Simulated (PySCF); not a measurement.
# C13H13Eu (Eu(Cp)(COT)): the cost of one run

Computed with PySCF 2.14.0. Level: PBE0, Eu lcecp-1-SVP with ECP52, C def2-SVP, H def2-SVP; scalar-relativistic core potentials, no spin–orbit coupling.

2 further runs of the same task are left out: 1 for a known fault of the program, 1 that didn't finish. Runs told in other sessions of the task aren't counted.

## (1) Where the work starts

27 atoms, charge 0, spin multiplicity 1.

Bond lengths: Eu1–C2 2.720 Å, Eu1–C3 2.719 Å, Eu1–C4 2.719 Å, Eu1–C5 2.719 Å, Eu1–C6 2.719 Å, Eu1–C12 2.602 Å, Eu1–C13 2.602 Å, Eu1–C14 2.602 Å, Eu1–C15 2.602 Å, Eu1–C16 2.602 Å, Eu1–C17 2.602 Å, Eu1–C18 2.602 Å, Eu1–C19 2.602 Å, C2–C3 1.417 Å, C2–C6 1.417 Å, C2–H7 1.091 Å, C3–C4 1.417 Å, C3–H8 1.091 Å and more. Angles: C2–Eu1–C3 30.2°, C2–Eu1–C4 49.9°, C2–Eu1–C5 49.9°, C2–Eu1–C6 30.2°, C2–Eu1–C12 108.4°, C2–Eu1–C13 114.1°, C2–Eu1–C14 129.1°, C2–Eu1–C15 148.6°, C2–Eu1–C16 161.0°, C2–Eu1–C17 148.6°, C2–Eu1–C18 129.1°, C2–Eu1–C19 114.1°, C3–Eu1–C4 30.2°, C3–Eu1–C5 49.9°, C3–Eu1–C6 49.9°, C3–Eu1–C12 122.2°, C3–Eu1–C13 140.7°, C3–Eu1–C14 158.5° and more.

Geometry (Å):

```mol
C13H13Eu
  3D, bonds by distance, orders not assigned

 27 39  0  0  0  0  0  0  0  0999 V2000
    0.0004    0.0000    0.0434 Eu  0  0
    1.2055    0.0000    2.4813 C   0  0
    0.3724    1.1466    2.4808 C   0  0
   -0.9754    0.7086    2.4801 C   0  0
   -0.9754   -0.7086    2.4801 C   0  0
    0.3724   -1.1466    2.4808 C   0  0
    2.2962    0.0000    2.5103 H   0  0
    0.7094    2.1839    2.5096 H   0  0
   -1.8578    1.3497    2.5079 H   0  0
   -1.8578   -1.3497    2.5079 H   0  0
    0.7094   -2.1839    2.5096 H   0  0
    1.8501    0.0000   -1.7872 C   0  0
    1.3083   -1.3083   -1.7871 C   0  0
    0.0001   -1.8501   -1.7868 C   0  0
   -1.3083   -1.3083   -1.7863 C   0  0
   -1.8500    0.0000   -1.7864 C   0  0
   -1.3083    1.3083   -1.7863 C   0  0
    0.0001    1.8501   -1.7868 C   0  0
    1.3083    1.3083   -1.7871 C   0  0
    2.9410    0.0000   -1.7119 H   0  0
    2.0796   -2.0796   -1.7116 H   0  0
    0.0001   -2.9409   -1.7110 H   0  0
   -2.0796   -2.0796   -1.7104 H   0  0
   -2.9409    0.0000   -1.7103 H   0  0
   -2.0796    2.0796   -1.7104 H   0  0
    0.0001    2.9409   -1.7110 H   0  0
    2.0796    2.0796   -1.7116 H   0  0
  1  2  8  0
  1  3  8  0
  1  4  8  0
  1  5  8  0
  1  6  8  0
  1 12  8  0
  1 13  8  0
  1 14  8  0
  1 15  8  0
  1 16  8  0
  1 17  8  0
  1 18  8  0
  1 19  8  0
  2  3  8  0
  2  6  8  0
  2  7  8  0
  3  4  8  0
  3  8  8  0
  4  5  8  0
  4  9  8  0
  5  6  8  0
  5 10  8  0
  6 11  8  0
 12 13  8  0
 12 19  8  0
 12 20  8  0
 13 14  8  0
 13 21  8  0
 14 15  8  0
 14 22  8  0
 15 16  8  0
 15 23  8  0
 16 17  8  0
 16 24  8  0
 17 18  8  0
 17 25  8  0
 18 19  8  0
 18 26  8  0
 19 27  8  0
M  END
```

Formal oxidation states: Eu +3. Ligands: Cp is cyclopentadienyl, COT is cyclooctatetraene. Each metal's 6 4f electrons lie in its core potential, so multiplicities, spins and levels count the valence alone. An earlier session relaxed this geometry at PBE0, Eu lcecp-1-SVP with ECP52, C def2-SVP, H def2-SVP (singlet, point group Cs).

Its energy there is -537.630612 Eh.

## (2) Atoms moved at random, σ = 0.06 Å

Contents of run.py (the lines that set the calculation):

```python
mol = gto.M(atom='''
Eu    -0.08591    -0.00140     0.10074
C      1.22920     0.14295     2.58788
C      0.32834     1.05578     2.43856
C     -1.09645     0.65221     2.60249
C     -0.84746    -0.67283     2.42358
C      0.44240    -1.13162     2.47634
H      2.22690    -0.06281     2.56886
H      0.63243     2.17909     2.48591
H     -1.80649     1.39205     2.61229
H     -1.88041    -1.36700     2.48190
H      0.70294    -2.12767     2.38658
C      1.88859     0.08153    -1.75294
C      1.33946    -1.26703    -1.86011
C      0.10214    -1.94206    -1.73996
C     -1.30315    -1.28352    -1.71956
C     -1.73994     0.07592    -1.83705
C     -1.24210     1.32379    -1.85525
C      0.08932     1.87636    -1.72952
C      1.23029     1.26840    -1.77120
H      2.96021    -0.08123    -1.77460
H      2.06082    -1.98117    -1.69396
H     -0.06255    -3.05050    -1.75012
H     -2.11900    -2.06008    -1.73028
H     -2.96678    -0.09657    -1.76922
H     -2.14516     2.06002    -1.72418
H      0.03542     3.03515    -1.73756
H      2.02692     1.98223    -1.71006''',
    basis={'Eu': 'lcecp-1-SVP', 'C': 'def2-SVP', 'H': 'def2-SVP'},
    ecp={'Eu': 'lcecp-1-SVP'},
    charge=0, spin=0)
mf = dft.RKS(mol, xc='PBE0')
mf.grids.atom_grid = (50, 194)  # f atoms: unpruned, at least (60, 302)
mf = mf.density_fit()  # fitting sets: Eu AutoAux, C def2-universal-JKFIT, H def2-universal-JKFIT
mf.conv_tol = 1e-08; mf.max_cycle = 55
mf.kernel(dm0)  # dm0: the density of the relaxed state
```

Started as:

```sh
OMP_NUM_THREADS=8 python run.py
```

**Question.** How long does this run take on 8 threads of Arm Neoverse V1, shared host?

About 57 s.
